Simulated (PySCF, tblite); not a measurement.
# BrH₉NSi₄ radical: geometry, infrared bands and EPR parameters

Aim: predict the infrared bands and EPR parameters of BrH₉NSi₄ radical (`N[Si]([SiH3])[SiH2][SiH2]Br`).

Computed with tblite 0.8.0 and PySCF 2.14.0, with density-fitted response routines of our own, on a single molecule in the gas phase. Atoms count from 0, in the outputs and in this text.

## (1) Starting geometry

15 atoms, charge 0, multiplicity 2; geometry from: force field or distance geometry start.

Bonds of the start (Å): N0–Si1 1.75, Si1–Si2 2.21, Si1–Si3 2.21, Si3–Si4 2.24, Si4–Br5 2.26, N0–H6 1.04, N0–H7 1.04, Si2–H8 1.46, Si2–H9 1.49, Si2–H10 1.48, Si3–H11 1.47, Si3–H12 1.45, Si4–H13 1.49, Si4–H14 1.46.

## (2) Geometry optimisation with GFN2-xTB

Job settings and geometry (Å):

```
{"job": {"kind": "relax", "xc": "GFN2-xTB", "basis": "xTB"}, "charge": 0, "multiplicity": 2}
N     -1.819700     1.999800    -0.423700
Si    -0.974500     0.550300    -0.915500
Si    -1.670500    -1.334100    -0.001500
Si     1.223700     0.752800    -0.787000
Si     2.153000    -0.736200     0.602600
Br     2.460400     0.135800     2.661000
H     -2.796600     1.867000    -0.100200
H     -1.266200     2.686300     0.132600
H     -1.489000    -1.427300     1.444600
H     -3.093700    -1.608900    -0.362200
H     -0.919600    -2.463900    -0.584500
H      1.507100     2.081700    -0.227200
H      1.771100     0.548000    -2.108600
H      3.482900    -1.040600     0.003200
H      1.427200    -2.002600     0.644700
```

The run is started by

```bash
$ OMP_NUM_THREADS=1 python probes_run.py task.json out
```

The driver reads the jobs from task.json and runs them one after another.

Log:

```text
step      E/eV     max force
  0    -502.81764    2.102
  1    -502.99885    1.156
  2    -503.09867    0.755
  3    -503.15144    0.742
  4    -503.25330    0.671
  5    -503.29439    0.539
  6    -503.32560    0.476
  7    -503.35179    0.492
  8    -503.37125    0.389
  9    -503.38781    0.328
 10    -503.39819    0.241
 11    -503.40393    0.229
 12    -503.40956    0.197
 13    -503.41581    0.241
 14    -503.42272    0.258
 15    -503.42972    0.258
 16    -503.43595    0.238
 17    -503.44038    0.134
 18    -503.44314    0.123
 19    -503.44583    0.134
 20    -503.44997    0.188
 21    -503.45621    0.265
 22    -503.46313    0.264
 23    -503.46917    0.182
 24    -503.47212    0.104
 25    -503.47317    0.104
 26    -503.47413    0.164
 27    -503.47530    0.104
 28    -503.47636    0.090
 29    -503.47880    0.134
 30    -503.48063    0.158
 31    -503.48418    0.182
 32    -503.48627    0.118
 33    -503.48749    0.085
 34    -503.48840    0.080
 35    -503.48982    0.154
 36    -503.49257    0.209
 37    -503.49697    0.262
 38    -503.50126    0.195
 39    -503.50357    0.151
 40    -503.50442    0.090
 41    -503.50511    0.096
 42    -503.50626    0.095
 43    -503.50771    0.116
 44    -503.50907    0.090
 45    -503.50997    0.057
 46    -503.51043    0.086
 47    -503.51077    0.047
 48    -503.51125    0.059
 49    -503.51220    0.075
 50    -503.51300    0.088
 51    -503.51383    0.090
 52    -503.51464    0.098
 53    -503.51549    0.078
 54    -503.51643    0.073
 55    -503.51742    0.080
 56    -503.51833    0.066
 57    -503.51895    0.064
 58    -503.51967    0.069
 59    -503.52072    0.111
 60    -503.52220    0.138
 61    -503.52375    0.118
 62    -503.52485    0.076
 63    -503.52550    0.069
 64    -503.52619    0.088
 65    -503.52726    0.107
 66    -503.52789    0.155
 67    -503.52890    0.201
 68    -503.52979    0.058
 69    -503.53033    0.058
 70    -503.53083    0.047
 71    -503.53146    0.066
 72    -503.53221    0.058
 73    -503.53287    0.076
 74    -503.53359    0.079
 75    -503.53460    0.088
 76    -503.53607    0.144
 77    -503.53781    0.161
 78    -503.53924    0.124
 79    -503.54102    0.083
 80    -503.54198    0.069
 81    -503.54378    0.120
 82    -503.54605    0.140
 83    -503.54927    0.138
 84    -503.55118    0.116
 85    -503.55251    0.161
 86    -503.55334    0.116
 87    -503.55468    0.108
 88    -503.55626    0.091
 89    -503.55747    0.123
 90    -503.55873    0.128
 91    -503.55954    0.119
 92    -503.56040    0.125
 93    -503.56181    0.082
 94    -503.56352    0.103
 95    -503.56451    0.080
 96    -503.56515    0.065
 97    -503.56557    0.087
 98    -503.56611    0.075
 99    -503.56700    0.074
100    -503.56775    0.108
101    -503.56838    0.077
102    -503.56890    0.057
103    -503.56919    0.064
104    -503.56947    0.053
105    -503.56983    0.047
106    -503.57032    0.068
107    -503.57090    0.089
108    -503.57165    0.096
109    -503.57258    0.085
110    -503.57302    0.105
111    -503.57375    0.091
112    -503.57434    0.048
113    -503.57474    0.051
114    -503.57515    0.061
115    -503.57561    0.062
116    -503.57622    0.069
117    -503.57678    0.041
118    -503.57710    0.026
119    -503.57724    0.030
120    -503.57737    0.040
121    -503.57750    0.046
122    -503.57769    0.036
123    -503.57801    0.041
124    -503.57819    0.042
125    -503.57848    0.045
126    -503.57876    0.049
127    -503.57898    0.037
128    -503.57918    0.040
129    -503.57917    0.052
130    -503.57952    0.044
131    -503.57967    0.027
132    -503.57985    0.028
133    -503.57998    0.029
134    -503.58021    0.044
135    -503.58058    0.056
136    -503.58128    0.063
137    -503.58143    0.117
138    -503.58246    0.061
139    -503.58291    0.056
140    -503.58337    0.045
141    -503.58370    0.040
142    -503.58401    0.034
143    -503.58426    0.036
144    -503.58458    0.032
145    -503.58500    0.049
146    -503.58542    0.039
147    -503.58578    0.070
148    -503.58622    0.050
149    -503.58668    0.040
150    -503.58744    0.045
151    -503.58785    0.053
152    -503.58804    0.060
153    -503.58842    0.039
154    -503.58862    0.032
155    -503.58910    0.030
156    -503.58936    0.029
157    -503.58973    0.030
158    -503.59000    0.038
159    -503.59024    0.051
160    -503.59050    0.041
161    -503.59075    0.034
162    -503.59101    0.045
163    -503.59122    0.051
164    -503.59146    0.039
165    -503.59166    0.031
166    -503.59185    0.027
167    -503.59207    0.040
168    -503.59234    0.052
169    -503.59264    0.050
170    -503.59290    0.033
171    -503.59307    0.026
172    -503.59318    0.027
173    -503.59329    0.025
174    -503.59342    0.029
175    -503.59358    0.040
176    -503.59376    0.034
177    -503.59391    0.027
178    -503.59408    0.030
179    -503.59430    0.036
180    -503.59456    0.052
181    -503.59489    0.064
182    -503.59526    0.063
183    -503.59560    0.040
184    -503.59586    0.038
185    -503.59602    0.034
186    -503.59612    0.032
187    -503.59620    0.023
188    -503.59631    0.025
189    -503.59645    0.036
190    -503.59662    0.033
191    -503.59682    0.057
192    -503.59698    0.024
193    -503.59709    0.015
194    -503.59714    0.012
195    -503.59716    0.009
```

The steps of the relaxation: (not every step is listed)

```
step  energy from step 0 (eV)  largest force (eV/Å)
   0                   0.0000                2.1024
   1                  -0.1812                1.1563
   2                  -0.2810                0.7551
   3                  -0.3338                0.7419
   4                  -0.4357                0.6710
   5                  -0.4768                0.5393
   6                  -0.5080                0.4758
   7                  -0.5342                0.4921
   8                  -0.5536                0.3889
  26                  -0.6565                0.1639
  44                  -0.6914                0.0900
  62                  -0.7072                0.0757
  80                  -0.7243                0.0693
  98                  -0.7485                0.0752
 116                  -0.7586                0.0690
 134                  -0.7626                0.0436
 152                  -0.7704                0.0603
 170                  -0.7753                0.0334
 188                  -0.7787                0.0248
 190                  -0.7790                0.0332
 191                  -0.7792                0.0572
 192                  -0.7793                0.0244
 193                  -0.7794                0.0154
 194                  -0.7795                0.0124
 195                  -0.7795                0.0094
```

Close pairs (by a distance rule), those that changed most:

| bond | before (Å) | after (Å) | change (Å) |
| --- | --- | --- | --- |
| Si1–Si3 | 2.211 | 2.320 | +0.108 |
| Si1–Si2 | 2.207 | 2.313 | +0.107 |
| Si3–Si4 | 2.239 | 2.324 | +0.086 |
| N0–H7 | 1.043 | 1.007 | -0.036 |
| Si3–H12 | 1.445 | 1.477 | +0.032 |
| N0–H6 | 1.038 | 1.006 | -0.031 |
| Si4–H13 | 1.490 | 1.465 | -0.026 |
| Si2–H9 | 1.494 | 1.472 | -0.022 |

The final coordinates are the input of the step that follows.

## (3) Vibrational analysis with GFN2-xTB

Job settings and geometry (Å):

```
{"job": {"kind": "ir", "xc": "GFN2-xTB", "basis": "xTB"}, "charge": 0, "multiplicity": 2}
N     -1.232203     1.686313     0.373614
Si    -1.064179     0.457705    -0.847173
Si    -2.405689    -1.297674    -0.160703
Si     1.235326     0.343156    -1.129389
Si     2.699343    -0.098647     0.620982
Br     1.510472    -1.294200     2.125468
H     -2.113511     1.836192     0.835703
H     -0.721426     2.552759     0.326922
H     -2.328799    -1.778771     1.217868
H     -3.811825    -0.942491    -0.409978
H     -2.075431    -2.421301    -1.044503
H      1.792235     1.577942    -1.726321
H      1.514709    -0.701739    -2.135072
H      3.113386     1.039273     1.444861
H      3.883177    -0.950527     0.485810
```

Log:

```text
mode    cm-1     km/mol
  1      15.0      2.48
  2      24.6      1.08
  3      39.4      1.73
  4      71.7      0.12
  5      74.5      3.12
  6     109.1      3.74
  7     150.5      1.81
  8     187.3      3.54
  9     233.2      4.52
 10     288.2     23.53
 11     323.5      8.07
 12     350.6      5.96
 13     370.6      5.67
 14     382.8     37.15
 15     438.1     24.62
 16     452.4     53.13
 17     457.0     11.44
 18     516.4     14.27
 19     580.7     10.55
 20     609.2    688.76
 21     616.9    181.45
 22     691.7    330.69
 23     763.6    312.23
 24     775.1    485.45
 25     795.4    153.41
 26     803.0    272.95
 27     825.6    213.03
 28     827.2     17.90
 29     849.1    195.22
 30    1530.7     57.18
 31    2077.9    360.12
 32    2109.1    232.88
 33    2172.4    337.22
 34    2210.7    214.31
 35    2218.4    471.66
 36    2244.6    193.05
 37    2253.1    196.63
 38    3473.8      7.81
 39    3508.9      0.48
```

The strongest bands and the atoms that carry them (share of the mass-weighted mode):

```
cm⁻¹  km/mol                                   atoms
 609   688.8            H12 36 %, H11 29 %, H13 15 %
 692   330.7                      H13 44 %, H14 36 %
 764   312.2                        H7 32 %, H6 30 %
 775   485.4              H9 27 %, H10 24 %, H8 18 %
 803   272.9  H13 28 %, H14 27 %, H11 20 %, H12 19 %
2078   360.1                                H11 97 %
2172   337.2                                 H9 96 %
2218   471.7                      H14 56 %, H13 37 %
```

## (4) g tensor and hyperfine couplings: B3LYP/def2-TZVP-core+pcH-1

Settings changed since step 3:

```diff
@@ -1,2 +1,2 @@
-{"job": {"kind": "ir", "xc": "GFN2-xTB", "basis": "xTB"}, "charge": 0, "multiplicity": 2}
+{"job": {"kind": "epr", "basis": "pcH-1"}, "charge": 0, "multiplicity": 2}
 N     -1.232203     1.686313     0.373614
```

Level: UKS B3LYP, def2-TZVP-core on Br, pcH-1 on H N Si, non-relativistic, mean-field spin-orbit, GIAO.

Log:

```text
UKS, coarse grid
  cycle   1  E = -3792.34197413  |g| = 1.59e+00
  cycle   2  E = -3792.26114658  |g| = 7.21e-01
  cycle   3  E = -3792.27087913  |g| = 6.15e-01
  cycle   4  E = -3792.42025528  |g| = 8.36e-02
  cycle   5  E = -3792.42132311  |g| = 2.27e-02
  cycle   6  E = -3792.42151735  |g| = 4.71e-03
  cycle   7  E = -3792.42153322  |g| = 1.54e-03
  cycle   8  E = -3792.42153231  |g| = 7.18e-04
UKS, final grid
  cycle   1  E = -3792.42158929  |g| = 9.64e-04
  cycle   2  E = -3792.42158877  |g| = 1.48e-03
  cycle   3  E = -3792.42158973  |g| = 1.29e-04
  cycle   4  E = -3792.42158974  |g| = 5.17e-05
  cycle   5  E = -3792.42158974  |g| = 1.34e-05
E = -3792.42158974 Eh   <S^2> = 0.7530 (exact 0.7500)
g shifts (ppm)      1          2          3
  rmc          -156       -156       -156
  gc             12         58         53
  oz_so        -157        586       1468
  total        -301        488       1365
hyperfine (MHz)  atom isotope    a_iso     a_fc   dipolar eigenvalues
    0   14N       7.91       7.88     -9.96     -9.69     19.66
    1  29Si    -358.59    -359.42   -124.73     61.70     63.03
    2  29Si     -65.46     -65.54    -13.73      5.37      8.37
    3  29Si    -100.52    -100.63    -14.48      4.86      9.63
    4  29Si     -62.07     -62.21    -10.27      4.84      5.43
    5  79Br       5.56       5.69     -2.60      0.88      1.72
    6    1H     -13.12     -13.15    -11.50     -3.24     14.74
    7    1H      -9.20      -9.23    -11.30     -3.63     14.93
    8    1H      53.85      53.85     -2.17     -0.40      2.57
    9    1H      -1.67      -1.67     -2.29     -1.18      3.47
   10    1H      -3.08      -3.08     -2.28     -1.23      3.52
   11    1H      -1.19      -1.19     -2.27     -1.05      3.32
   12    1H      -4.51      -4.51     -2.45     -1.08      3.53
   13    1H       4.45       4.45     -0.96     -0.29      1.24
   14    1H      15.42      15.42     -0.99     -0.24      1.23
```

Wall time 5.8 min (1 thread of Arm Neoverse V1, shared host); peak memory 1.2 GiB.

Principal g values 2.00202, 2.00281, 2.00368; g(iso) = 2.00284, against 2.00232 for a free electron.

Mean a(iso) over the nuclei that a row names, and the largest dipolar term of the row (other rows stand at the frozen geometry):

| nuclei | isotope | a(iso) (MHz) | a(iso) (G, at g = 2.0023) | largest dipolar term (MHz) |
| --- | --- | --- | --- | --- |
| Si1 | 29Si | -358.6 | -128.0 | -124.7 |
| Si3 | 29Si | -100.5 | -35.9 | -14.5 |
| Si2 | 29Si | -65.5 | -23.4 | -13.7 |
| Si4 | 29Si | -62.1 | -22.1 | -10.3 |
| H8, H9, H10 | 1H | 16.4 | 5.8 | 3.5 |
| H6, H7 | 1H | -11.2 | -4.0 | 14.9 |
| H13, H14 | 1H | 9.9 | 3.5 | 1.2 |
| N0 | 14N | 7.9 | 2.8 | 19.7 |
| Br5 | 79Br | 5.6 | 2.0 | -2.6 |
| H11, H12 | 1H | -2.8 | -1.0 | 3.5 |

Mulliken spin populations:

N0 0.16; Si1 0.69; Si2 0.04; Si3 0.05; Si4 0.04; Br5 0.00; H6 -0.01; H7 -0.01; H8 0.03; H9 0.00; H10 0.00; H11 0.00; H12 0.00; H13 0.00; H14 0.01

In first order the couplings over 0.8 MHz of 1H, 14N, 79Br give 1296 distinct lines over 46.2 G, if the averaged nuclei exchange fast; the same motion can average rows kept apart here too.

The fields below are evaluated on a grid from the run's orbitals.

ELF in a plane through or near 5 of the atoms.

Ten even steps from ' ' (0.00) to '@' (1.00):
```
                                                        
                                                        
                                                        
                          ++##==..                      
                        --@@@@%%==::..                  
                        ::%%@@@@##**++::                
                          ::##----##==..                
          --==--..        ..**%%%%==..                  
          ==****==----::....==##**::..    --****::      
          --++++::**%%++--::::::--**##==**@@@@@@%%::    
        ..----  ##..##==::..::==##%%--  **@@@@@@@@--    
      --%%@@@@::==..++..      ::++----##..@@@@@@%%::    
    ..##@@@@@@@@::::--..        ::::..==..++##**--      
    ..##@@@@@@@@--........      ..::====::....          
      --%%@@@@**    ..::..        ..::::..              
        ..--::        ..              ..                
                                                        
                                                        
                                                        
                                                        
```
The map spans 13.0 Å across and 10.4 Å up, centred on the molecule. Atoms in the plane (x, y in Å): N0 (1.0, 1.8), Si2 (2.6, -0.9), Si4 (-2.7, -0.5), H7 (0.3, 2.6), H14 (-3.7, -1.5).

On the surface of density 0.002 e/bohr³ the electrostatic potential runs from -0.77 V near N0 to 1.95 V near H7.

The spin density lies nearest to Si1 56 %; N0 14 %; Si3 7 %.

## (5) Summary of results

```
                                                                  quantity                    value
                                 strongest single infrared mode (GFN2-xTB)     609 cm⁻¹, 689 km/mol
                                              zero-point energy (GFN2-xTB)            52.1 kcal/mol
                                                            g(iso) (B3LYP)                  2.00284
                                                                      ⟨S²⟩       0.753 (exact 0.75)
                                        largest a(iso) (averaged by class)  29Si on Si1, -358.6 MHz
potential on the surface of density 0.002 e/bohr³, 1st and 99th percentile       -0.77 V and 1.95 V
```

What this shows: Over 195 steps the energy fell by 0.780 eV; of the close pairs, Si1–Si3 changed most, 2.211 to 2.320 Å. All 39 modes are real, so the xTB geometry is a minimum. The strongest single mode, at 609 cm⁻¹, is carried by H12, H11, H13. Unscaled tight-binding wavenumbers are off by several per cent, some by more. Its intensities can rank the bands wrongly. Most of the unpaired spin sits on Si1 (0.69 e). The isotropic g lies 0.5 ppt above the free-electron value. The hyperfine terms hold no scalar relativity, which the heavier nuclei need. These values are for one conformer; the search (at its own cheap level) found 2 more, at 0.90, 2.82 kcal/mol, and measured spectra average over such forms.
